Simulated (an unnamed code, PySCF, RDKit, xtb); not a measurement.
# CH4F3NTi: which of the isomers drawn lies lowest?, part 2 of 2

Which of a sample of isomers of CH4F3NTi is the most stable in the gas at 298.15 K, and what are its properties? The sample is small against all isomers, and the most stable one of this formula need not be in it. One structure proposed beforehand is put among the starts (marked given), to see whether the search confirms or beats it.

xtb, the unnamed code and PySCF; isolated molecules.

### 10 Energies at the top level

Single points at CCSD(T)/def2-SVP + MP2/def2-TZVPP - MP2/def2-SVP on the refined geometries decide the order.

c940ar, CCSD(T)/def2-SVP:

input.yaml

```yaml
crystal:
  periodic: [false, false, false]
  atoms:
    - symbol: C
      position_ang: [-0.094061, -1.121242, 0.910463]
    - symbol: F
      position_ang: [-0.969476, 0.362620, -2.230716]
    - symbol: F
      position_ang: [1.184040, 2.150100, -1.499707]
    - symbol: F
      position_ang: [-1.299720, 1.982043, 0.040685]
    - symbol: N
      position_ang: [0.647950, -0.157347, 0.135232]
    - symbol: Ti
      position_ang: [-0.108433, 1.140105, -0.921229]
    - symbol: H
      position_ang: [0.080429, -2.155855, 0.566291]
    - symbol: H
      position_ang: [-1.174878, -0.926357, 0.823791]
    - symbol: H
      position_ang: [0.157157, -1.067620, 1.984268]
    - symbol: H
      position_ang: [1.659991, -0.257647, 0.194024]
basis:
  gaussian:
    orbitals: def2-SVP
correlation:
  method: ccsd_t
  frozen_orbitals: {H: 0, "N": 1, C: 1, Ti: 5, F: 1}
```

Run with:

```
$ dft run input.yaml --threads 2 --pin off --max-ram 5220MiB --events-out events.jsonl --progress --plain --runs-dir runs
```

Log, shortened:

```text
Warning: RAYON_NUM_THREADS=2 ignored (pool sized by the plan → 2); use --threads N
Functional definition: HF
  name "HF"
[...]
1226 factors; integrals over basis functions are off by at most 1.3e-3 eV
[...]
mean field -33773.68300604 eV, -1241.1599578473 hartree, gradient 1.8e-6 eV, S^2 0.000000; 0 other end points of the search recorded, 0 dependent functions left out
10 core orbitals not correlated: weight in the atoms' cores, before any rotation towards them, 1.000 or more for the frozen orbitals, at most 0.000 for the correlated occupied ones
reference -33773.68300604 eV, -1241.1599578473 hartree; 23, 23 occupied and 88, 88 virtual orbitals, 1226 factors
second order -32.47515668 eV of doubles, -0.00000000 eV of singles
cycle   1  -31.50670524 eV  change    9.7e-1 eV  update   2.4e-1
[...]
cycle  13  -32.88326173 eV  change   -2.2e-5 eV  update   1.1e-5
perturbative correction -1.14815315 eV, -0.0421938500 hartree
Total energy: -33807.71442091 eV, -1242.4105892767 hartree
```

It took 48 s on 2 threads of Arm Neoverse V1, shared host; peak memory 0.77 GiB.

### 11 c940ar at MP2/def2-TZVPP

input.yaml: that of step 10 with these lines changed.

```diff
@@ -25,5 +25,5 @@
   gaussian:
-    orbitals: def2-SVP
+    orbitals: def2-TZVPP
 correlation:
-  method: ccsd_t
+  method: mp2
   frozen_orbitals: {H: 0, "N": 1, C: 1, Ti: 5, F: 1}
```

Run with:

```
$ dft run input.yaml --threads 2 --pin off --max-ram 5220MiB --events-out events.jsonl --progress --plain --runs-dir runs
```

Log:

```text
Warning: RAYON_NUM_THREADS=2 ignored (pool sized by the plan → 2); use --threads N
Functional definition: HF
  name "HF"
  exchange = exact_x
  correlation = 0
1769 factors; integrals over basis functions are off by at most 1.1e-3 eV
mean field evaluation 1: about -33781.2626 eV, gradient 7.2e1 eV
mean field evaluation 2: about -33781.4379 eV, gradient 7.2e1 eV
mean field evaluation 4: about -33790.3540 eV, gradient 6.5e0 eV
mean field evaluation 8: about -33790.4894 eV, gradient 5.1e-1 eV
mean field evaluation 16: about -33790.4910 eV, gradient 2.3e-6 eV
mean field -33790.49103298 eV, -1241.7776414444 hartree, gradient 2.3e-6 eV, S^2 0.000000; 0 other end points of the search recorded, 0 dependent functions left out
10 core orbitals not correlated: weight in the atoms' cores, before any rotation towards them, 1.000 or more for the frozen orbitals, at most 0.000 for the correlated occupied ones
reference -33790.49103298 eV, -1241.7776414444 hartree; 23, 23 occupied and 242, 242 virtual orbitals, 1769 factors
second order -42.83571737 eV of doubles, -0.00000000 eV of singles
Total energy: -33833.32675035 eV, -1243.3518250227 hartree
```

It took 12 s on 2 threads of Arm Neoverse V1, shared host; peak memory 0.77 GiB.

### 12 c923 at CCSD(T)/def2-SVP

input.yaml

```yaml
crystal:
  periodic: [false, false, false]
  atoms:
    - {symbol: C, position_ang: [-0.209623, -0.411270, 0.834657]}
    - {symbol: F, position_ang: [-1.326502, 0.310281, -1.967498]}
    - {symbol: F, position_ang: [1.070873, 1.867974, -0.835313]}
    - {symbol: F, position_ang: [-1.541135, 2.131442, 0.158670]}
    - {symbol: N, position_ang: [0.604947, -0.854344, -0.279141]}
    - {symbol: Ti, position_ang: [-0.438019, 0.996274, -0.616949]}
    - {symbol: H, position_ang: [0.303784, -1.697183, -0.761311]}
    - {symbol: H, position_ang: [-1.064513, -1.059728, 1.061397]}
    - {symbol: H, position_ang: [0.356906, -0.135168, 1.732213]}
    - {symbol: H, position_ang: [1.612386, -0.847158, -0.142709]}
basis:
  gaussian:
    orbitals: def2-SVP
correlation:
  method: ccsd_t
  frozen_orbitals: {H: 0, "N": 1, C: 1, Ti: 5, F: 1}
```

Run with:

```
$ dft run input.yaml --threads 2 --pin off --max-ram 5220MiB --events-out events.jsonl --progress --plain --runs-dir runs
```

Log, shortened:

```text
Warning: RAYON_NUM_THREADS=2 ignored (pool sized by the plan → 2); use --threads N
Functional definition: HF
  name "HF"
[...]
1226 factors; integrals over basis functions are off by at most 1.1e-3 eV
[...]
mean field -33773.10122661 eV, -1241.1385778476 hartree, gradient 2.5e-6 eV, S^2 0.000000; 0 other end points of the search recorded, 0 dependent functions left out; unrestricted orbitals would lower it
10 core orbitals not correlated: weight in the atoms' cores, before any rotation towards them, 1.000 or more for the frozen orbitals, at most 0.000 for the correlated occupied ones
reference -33773.10122661 eV, -1241.1385778476 hartree; 23, 23 occupied and 88, 88 virtual orbitals, 1226 factors
second order -32.32187913 eV of doubles, -0.00000000 eV of singles
cycle   1  -31.66903208 eV  change    6.5e-1 eV  update   2.1e-1
[...]
cycle  12  -32.88002890 eV  change    3.4e-5 eV  update   2.2e-5
perturbative correction -1.07614319 eV, -0.0395475327 hartree
Total energy: -33807.05739869 eV, -1242.3864441554 hartree
```

Wall time 48 s (2 threads of Arm Neoverse V1, shared host); peak memory 0.79 GiB.

For c923 the log finds that unrestricted Hartree-Fock orbitals lie lower, a sign to watch the closed-shell reference there.

### 13 The ranking

Energies in kcal/mol from c940ar; G adds the thermal terms to the CCSD(T)/def2-SVP + MP2/def2-TZVPP - MP2/def2-SVP energy.

| label | SMILES | spin | PBE0-D4/def2-SVP | HF/def2-SVP | MP2/def2-SVP | CCSD(T)/def2-SVP + MP2/def2-TZVPP - MP2/def2-SVP | G | share at equilibrium | T1 |
| --- | --- | --- | --- | --- | --- | --- | --- | --- | --- |
| c940ar | C[NH][Ti]([F])([F])[F] | singlet | 0.0 | 0.0 | 0.0 | 0.0 | 0.0 | 100.0 % | 0.020 |
| c923 | [F][Ti]1([F])([F])[CH2][NH2]1 ‡ | singlet | 13.0 | 13.4 | 17.0 | 10.1 | 11.5 | < 0.1 % | 0.019 |

‡ marks the bonded skeleton alone, with all bonds drawn single: no Lewis structure was assigned that passes a check against the bond lengths.

Lowest found: c940ar, `C[NH][Ti]([F])([F])[F]`, a singlet. Bond lengths: C1–N5 1.442 Å, F2–Ti6 1.749 Å, F3–Ti6 1.739 Å, F4–Ti6 1.747 Å, N5–Ti6 1.836 Å, C1–H7 1.104 Å, C1–H8 1.102 Å, C1–H9 1.104 Å, N5–H10 1.019 Å. Some angles: C1–N5–Ti6 124.7°, F2–Ti6–F3 112.0°, F2–Ti6–F4 106.9°, F2–Ti6–N5 108.6°, F3–Ti6–F4 114.2°, F3–Ti6–N5 107.2°, F4–Ti6–N5 107.7°, C1–N5–H10 114.5°, Ti6–N5–H10 120.8°, N5–C1–H7 112.2°.

```xyz
10

C    -0.0941   -1.1212    0.9105
F    -0.9695    0.3626   -2.2307
F     1.1840    2.1501   -1.4997
F    -1.2997    1.9820    0.0407
N     0.6480   -0.1573    0.1352
Ti   -0.1084    1.1401   -0.9212
H     0.0804   -2.1559    0.5663
H    -1.1749   -0.9264    0.8238
H     0.1572   -1.0676    1.9843
H     1.6600   -0.2576    0.1940
```

### 14 Density, orbitals and dipole (PBE0/def2-SVPD)

input.yaml

```yaml
crystal:
  periodic: [false, false, false]
  atoms:
    - {symbol: C, position_ang: [-0.094061, -1.121242, 0.910463]}
    - {symbol: F, position_ang: [-0.969476, 0.362620, -2.230716]}
    - {symbol: F, position_ang: [1.184040, 2.150100, -1.499707]}
    - {symbol: F, position_ang: [-1.299720, 1.982043, 0.040685]}
    - {symbol: N, position_ang: [0.647950, -0.157347, 0.135232]}
    - {symbol: Ti, position_ang: [-0.108433, 1.140105, -0.921229]}
    - {symbol: H, position_ang: [0.080429, -2.155855, 0.566291]}
    - {symbol: H, position_ang: [-1.174878, -0.926357, 0.823791]}
    - {symbol: H, position_ang: [0.157157, -1.067620, 1.984268]}
    - {symbol: H, position_ang: [1.659991, -0.257647, 0.194024]}
basis:
  gaussian:
    orbitals: def2-SVPD
hamiltonian:
  xc: pbe0
output: {forces: true, orbitals: {seedname: orbitals}}
```

Run with:

```
$ dft run input.yaml --threads 2 --pin off --max-ram 5220MiB --events-out events.jsonl --progress --plain --runs-dir runs
```

Log, shortened:

```text
Warning: RAYON_NUM_THREADS=2 ignored (pool sized by the plan → 2); use --threads N
Functional definition: PBE0
  name "PBE0"
[...]
1734 factors; integrals over basis functions are off by at most 1.2e-3 eV
[...]
mean field -33838.40595225 eV, -1243.5384822499 hartree, gradient 4.0e-5 eV, S^2 0.000000; 0 other end points of the search recorded, 0 dependent functions left out
[...]
reference -33838.40599505 eV, -1243.5384838227 hartree; 33, 33 occupied and 142, 142 virtual orbitals, 1734 factors
Total energy: -33838.40599505 eV, -1243.5384838227 hartree
Atom 0 at    -0.094061    -1.121242     0.910463 Å, force    -0.118504    -0.130069     0.111765 eV/Å
Atom 1 at    -0.969476     0.362620    -2.230716 Å, force    -0.297393    -0.282481    -0.449655 eV/Å
Atom 2 at     1.184040     2.150100    -1.499707 Å, force     0.458318     0.342860    -0.194112 eV/Å
Atom 3 at    -1.299720     1.982043     0.040685 Å, force    -0.402537     0.291747     0.337586 eV/Å
Atom 4 at     0.647950    -0.157347     0.135232 Å, force     0.229974    -0.143706     0.115494 eV/Å
Atom 5 at    -0.108433     1.140105    -0.921229 Å, force     0.154717    -0.184942     0.173425 eV/Å
Atom 6 at     0.080429    -2.155855     0.566291 Å, force     0.004033     0.069407    -0.005693 eV/Å
Atom 7 at    -1.174878    -0.926357     0.823791 Å, force     0.056012    -0.012240    -0.004378 eV/Å
Atom 8 at     0.157157    -1.067620     1.984268 Å, force     0.001858     0.019475    -0.065424 eV/Å
Atom 9 at     1.659991    -0.257647     0.194024 Å, force    -0.086476     0.029948    -0.019009 eV/Å
Dipole moment:     0.307964    -0.471762     0.408700 e Å
```

Run time: 9 s. Hardware: 2 threads of Arm Neoverse V1, shared host.

### 15 Electronic excitations (TD-CAM-B3LYP/def2-SVPD)

An in-house driver calls PySCF's response routines at TD-CAM-B3LYP/def2-SVPD; it has no typed input.

Log:

```text
coarse grid: 43544 points
cycle   1  E = -1243.7309026416  dE =  9.182e-02  |g| = 1.250e+00  |ddm| = 3.916e+00
cycle   2  E = -1240.3942491376  dE =  3.337e+00  |g| = 5.012e+00  |ddm| = 3.020e+00
cycle   3  E = -1244.0187104264  dE = -3.624e+00  |g| = 4.866e-01  |ddm| = 2.151e+00
cycle   4  E = -1244.0484535073  dE = -2.974e-02  |g| = 1.732e-01  |ddm| = 3.371e-01
cycle   5  E = -1244.0546703739  dE = -6.217e-03  |g| = 5.081e-02  |ddm| = 1.515e-01
cycle   6  E = -1244.0551673723  dE = -4.970e-04  |g| = 9.101e-03  |ddm| = 4.121e-02
cycle   7  E = -1244.0551869005  dE = -1.953e-05  |g| = 2.209e-03  |ddm| = 1.329e-02
cycle   8  E = -1244.0551883652  dE = -1.465e-06  |g| = 8.427e-04  |ddm| = 3.573e-03
final grid: 91760 points
cycle   9  E = -1244.0551383329  dE = -2.147e-07  |g| = 1.133e-03  |ddm| = 3.139e-03
cycle  10  E = -1244.0551378749  dE =  4.580e-07  |g| = 1.974e-03  |ddm| = 2.171e-03
cycle  11  E = -1244.0551385962  dE = -7.213e-07  |g| = 2.431e-04  |ddm| = 1.351e-03
cycle  12  E = -1244.0551386094  dE = -1.321e-08  |g| = 7.983e-05  |ddm| = 2.376e-04
cycle  13  E = -1244.0551386117  dE = -2.261e-09  |g| = 3.893e-05  |ddm| = 9.321e-05
cycle  14  E = -1244.0551386127  dE = -9.859e-10  |g| = 9.651e-06  |ddm| = 8.652e-05
converged SCF energy = -1244.0551386127

Static polarisability (au): isotropic 55.189, principal 47.190 50.116 68.261

Singlet excitations
state   eV       nm        f      main configurations
  1   3.8339    323.4   0.00043   H->L 0.98
  2   4.7683    260.0   0.03798   H->L+1 0.87
  3   5.1608    240.2   0.00142   H->L+2 0.98
  4   5.4545    227.3   0.00328   H->L+3 0.76, H->L+5 0.21
  5   5.9192    209.5   0.07055   H->L+4 0.60, H->L+5 0.21
  6   6.3668    194.7   0.00424   H-1->L 0.91
  7   6.6120    187.5   0.00097   H-1->L+1 0.73
  8   6.6454    186.6   0.00435   H->L+5 0.38, H->L+4 0.19, H-1->L+1 0.16

Triplet excitations (Tamm-Dancoff, eV): 3.6637 3.6819 4.9435
```

The roots found:

| excited state | energy (eV) | strength |
| --- | --- | --- |
| 1 | 3.834 | 0.0004 |
| 2 | 4.768 | 0.0380 |
| 3 | 5.161 | 0.0014 |
| 4 | 5.455 | 0.0033 |
| 5 | 5.919 | 0.0706 |
| 6 | 6.367 | 0.0042 |
| 7 | 6.612 | 0.0010 |
| 8 | 6.645 | 0.0043 |

### 16 NMR shieldings (GIAO PBE0/pcSseg-1)

An in-house driver calls PySCF's response routines at GIAO PBE0/pcSseg-1; it has no typed input.

Log:

```text
coarse grid: 43544 points
cycle   1  E = -1243.4813257951  dE =  1.504e-01  |g| = 1.310e+00  |ddm| = 3.157e+00
cycle   2  E = -1236.8148497308  dE =  6.666e+00  |g| = 7.341e+00  |ddm| = 2.736e+00
cycle   3  E = -1243.6935131598  dE = -6.879e+00  |g| = 8.101e-01  |ddm| = 2.135e+00
cycle   4  E = -1243.7719261441  dE = -7.841e-02  |g| = 2.775e-01  |ddm| = 3.814e-01
cycle   5  E = -1243.7851660340  dE = -1.324e-02  |g| = 9.305e-02  |ddm| = 1.773e-01
cycle   6  E = -1243.7867980297  dE = -1.632e-03  |g| = 1.493e-02  |ddm| = 5.407e-02
cycle   7  E = -1243.7868345847  dE = -3.655e-05  |g| = 3.395e-03  |ddm| = 8.532e-03
cycle   8  E = -1243.7868373161  dE = -2.731e-06  |g| = 8.370e-04  |ddm| = 2.562e-03
final grid: 91760 points
cycle   9  E = -1243.7868041369  dE = -3.715e-09  |g| = 1.304e-03  |ddm| = 1.403e-03
cycle  10  E = -1243.7868032114  dE =  9.255e-07  |g| = 2.667e-03  |ddm| = 1.869e-03
cycle  11  E = -1243.7868043976  dE = -1.186e-06  |g| = 5.510e-04  |ddm| = 1.352e-03
cycle  12  E = -1243.7868044539  dE = -5.631e-08  |g| = 1.027e-04  |ddm| = 3.084e-04
cycle  13  E = -1243.7868044558  dE = -1.942e-09  |g| = 1.446e-05  |ddm| = 6.084e-05
cycle  14  E = -1243.7868044559  dE = -5.934e-11  |g| = 6.236e-06  |ddm| = 1.557e-05
converged SCF energy = -1243.7868044559

GIAO shielding tensors (ppm)
atom      isotropic    diamagn.    paramagn.     s11        s22        s33       span
  0 C      145.732     243.226     -97.494    121.703    143.320    172.174     50.471
  1 F      -84.010     478.491    -562.501   -365.511   -212.576    326.057    691.569
  2 F     -137.085     478.934    -616.019   -437.928   -334.875    361.547    799.476
  3 F     -102.543     478.686    -581.229   -356.538   -280.519    329.429    685.968
  4 N       -8.105     326.990    -335.095   -386.285    133.248    228.723    615.008
  5 Ti    -224.438    1604.267   -1828.705   -393.533   -244.744    -35.038    358.495
  6 H       28.171      27.583       0.589     24.280     26.775     33.460      9.180
  7 H       27.163      28.685      -1.522     25.565     26.300     29.624      4.059
  8 H       28.193      27.519       0.674     24.263     26.763     33.553      9.290
  9 H       23.145      32.031      -8.886     15.073     25.241     29.121     14.048
```

Isotropic shieldings, averaged over atoms that the bond graph makes equivalent (absolute, not shifts):

| atoms | shielding (ppm) |
| --- | --- |
| C1 | 145.7 |
| F2, F3, F4 | -107.9 |
| N5 | -8.1 |
| Ti6 | -224.4 |
| H7, H8, H9 | 27.84 |
| H10 | 23.15 |

### 17 The cation at the same geometry (PBE0/def2-SVPD)

input.yaml

```yaml
crystal:
  periodic: [false, false, false]
  atoms:
    - symbol: C
      position_ang: [-0.094061, -1.121242, 0.910463]
    - symbol: F
      position_ang: [-0.969476, 0.362620, -2.230716]
    - symbol: F
      position_ang: [1.184040, 2.150100, -1.499707]
    - symbol: F
      position_ang: [-1.299720, 1.982043, 0.040685]
    - symbol: N
      position_ang: [0.647950, -0.157347, 0.135232]
    - symbol: Ti
      position_ang: [-0.108433, 1.140105, -0.921229]
    - symbol: H
      position_ang: [0.080429, -2.155855, 0.566291]
    - symbol: H
      position_ang: [-1.174878, -0.926357, 0.823791]
    - symbol: H
      position_ang: [0.157157, -1.067620, 1.984268]
    - symbol: H
      position_ang: [1.659991, -0.257647, 0.194024]
basis:
  gaussian: {orbitals: def2-SVPD}
total_charge: 1
magnetization: {spin_polarized: true, initial_magnetization: 1}
hamiltonian: {xc: pbe0}
```

Run with:

```
$ dft run input.yaml --threads 2 --pin off --max-ram 5220MiB --events-out events.jsonl --progress --plain --runs-dir runs
```

Log:

```text
Warning: RAYON_NUM_THREADS=2 ignored (pool sized by the plan → 2); use --threads N
Functional definition: PBE0
  name "PBE0"
  parameter a = 0.25
  parameter kappa = 0.804
  parameter beta = 0.06672455060314922
  exchange = (1 - a)*pbe_x(kappa = kappa, mu = beta*pi^2/3) + a*exact_x
  correlation = pbe_c(beta = beta)
1646 factors; their error is unknown
mean field evaluation 1: about -33809.7856 eV, gradient 7.3e1 eV
mean field evaluation 2: about -33471.0796 eV, gradient 3.4e2 eV
mean field evaluation 4: about -33827.1030 eV, gradient 1.8e1 eV
mean field evaluation 8: about -33828.3481 eV, gradient 2.4e-1 eV
mean field evaluation 16: about -33828.4517 eV, gradient 2.5e-3 eV
mean field -33828.45171815 eV, -1243.1726708939 hartree, gradient 2.3e-5 eV, S^2 0.755588; 0 other end points of the search recorded, 0 dependent functions left out
reference -33828.45176228 eV, -1243.1726725158 hartree; 33, 32 occupied and 142, 143 virtual orbitals, 1646 factors
Total energy: -33828.45176228 eV, -1243.1726725158 hartree
```

It took 14 s on 2 threads of Arm Neoverse V1, shared host; peak memory 0.61 GiB.

Difference from the parent: 9.95 eV.

### 18 The anion at the same geometry (PBE0/def2-SVPD)

input.yaml: that of step 17 with these lines changed.

```diff
@@ -25,4 +25,5 @@
   gaussian: {orbitals: def2-SVPD}
-total_charge: 1
+total_charge: -1
 magnetization: {spin_polarized: true, initial_magnetization: 1}
 hamiltonian: {xc: pbe0}
+scf: {lower_state_search: off}
```

Run with:

```
$ dft run input.yaml --threads 2 --pin off --max-ram 5220MiB --events-out events.jsonl --progress --plain --runs-dir runs
```

Log, shortened:

```text
Warning: RAYON_NUM_THREADS=2 ignored (pool sized by the plan → 2); use --threads N
Functional definition: PBE0
  name "PBE0"
[...]
1646 factors; their error is unknown
[...]
mean field -33838.70863398 eV, -1243.5496055981 hartree, gradient 3.5e-6 eV, S^2 0.752180; 0 other end points of the search recorded, 0 dependent functions left out
reference -33838.70869902 eV, -1243.5496079883 hartree; 34, 33 occupied and 141, 142 virtual orbitals, 1646 factors
Total energy: -33838.70869902 eV, -1243.5496079883 hartree
Checks for a lower state left out: stability, starts, cluster_reference, orbital_swaps, neighbouring_geometries, increment
```

Wall time 13 s (2 threads of Arm Neoverse V1, shared host); peak memory 0.57 GiB.

Parent less the species with the added electron: 0.30 eV.

### 19 The triplet at the same geometry (PBE0/def2-SVPD)

input.yaml: that of step 18 with these lines changed.

```diff
@@ -11,3 +11,3 @@
       position_ang: [-1.299720, 1.982043, 0.040685]
-    - symbol: N
+    - symbol: "N"
       position_ang: [0.647950, -0.157347, 0.135232]
@@ -24,6 +24,8 @@
 basis:
-  gaussian: {orbitals: def2-SVPD}
-total_charge: -1
-magnetization: {spin_polarized: true, initial_magnetization: 1}
-hamiltonian: {xc: pbe0}
-scf: {lower_state_search: off}
+  gaussian:
+    orbitals: def2-SVPD
+magnetization:
+  spin_polarized: true
+  initial_magnetization: 2
+hamiltonian:
+  xc: pbe0
```

Run with:

```
$ dft run input.yaml --threads 2 --pin off --max-ram 5220MiB --events-out events.jsonl --progress --plain --runs-dir runs
```

Log:

```text
Warning: RAYON_NUM_THREADS=2 ignored (pool sized by the plan → 2); use --threads N
Functional definition: PBE0
  name "PBE0"
  parameter a = 0.25
  parameter kappa = 0.804
  parameter beta = 0.06672455060314922
  exchange = (1 - a)*pbe_x(kappa = kappa, mu = beta*pi^2/3) + a*exact_x
  correlation = pbe_c(beta = beta)
1646 factors; their error is unknown
mean field evaluation 1: about -33826.8835 eV, gradient 4.8e1 eV
mean field evaluation 2: about -33806.2611 eV, gradient 9.7e1 eV
mean field evaluation 4: about -33834.6816 eV, gradient 3.5e0 eV
mean field evaluation 8: about -33834.7508 eV, gradient 2.7e-1 eV
mean field evaluation 16: about -33834.8530 eV, gradient 8.5e-3 eV
mean field evaluation 32: about -33834.8530 eV, gradient 2.5e-5 eV
mean field -33834.85302936 eV, -1243.4079147420 hartree, gradient 9.5e-6 eV, S^2 2.004934; 4 other end points of the search recorded, 0 dependent functions left out
reference -33834.85307251 eV, -1243.4079163274 hartree; 34, 32 occupied and 141, 143 virtual orbitals, 1646 factors
Total energy: -33834.85307251 eV, -1243.4079163274 hartree
```

It took 44 s on 2 threads of Arm Neoverse V1, shared host; peak memory 1 GiB.

It lies 3.55 eV above the singlet.

### 20 Outcome

This closing draws on all 2 parts.

| quantity | value |
| --- | --- |
| lowest structure found | C[NH][Ti]([F])([F])[F], singlet |
| next finalist | [F][Ti]1([F])([F])[CH2][NH2]1 ‡, singlet, 11.5 kcal/mol higher in G |
| share at equilibrium, among the finalists | 100.0 % |
| funnel | 8 starts, 5 minima at GFN2-xTB, 7 screening runs, 1 rescued, 3 relaxed, 2 ranked |
| dipole moment (PBE0/def2-SVPD) | 3.34 D |
| HOMO energy (PBE0/def2-SVPD) | -7.94 eV |
| LUMO energy (PBE0/def2-SVPD) | -2.33 eV |
| HOMO–LUMO gap (PBE0/def2-SVPD) | 5.61 eV |
| lowest excitation (TD-CAM-B3LYP/def2-SVPD) | 3.83 eV (f = 0.000) |
| strongest of the states computed, same level | 5.92 eV (f = 0.071) |
| lowest triplet excitation, same level, Tamm-Dancoff | 3.66 eV |
| vertical ionisation energy | 9.95 eV |
| vertical electron affinity | 0.30 eV |
| vertical triplet less singlet | +3.55 eV |

**Reading.** `C[NH][Ti]([F])([F])[F]` comes out lowest. Among the finalists first place is clear (11.5 kcal/mol); structures outside the list aren't covered. PBE0-D4/def2-SVP, HF/def2-SVP and MP2/def2-SVP already put its bonding pattern lowest among the structures in one piece. The structure proposed beforehand is the winner. Lowest found is not proven lowest: the search is finite, and each finalist counts with one conformer. Only 1 drawn pattern was tried, so whole families of isomers are missing, and the result ranks this sample alone.

‡ marks the bonded skeleton alone, with all bonds drawn single: no Lewis structure was assigned that passes a check against the bond lengths.
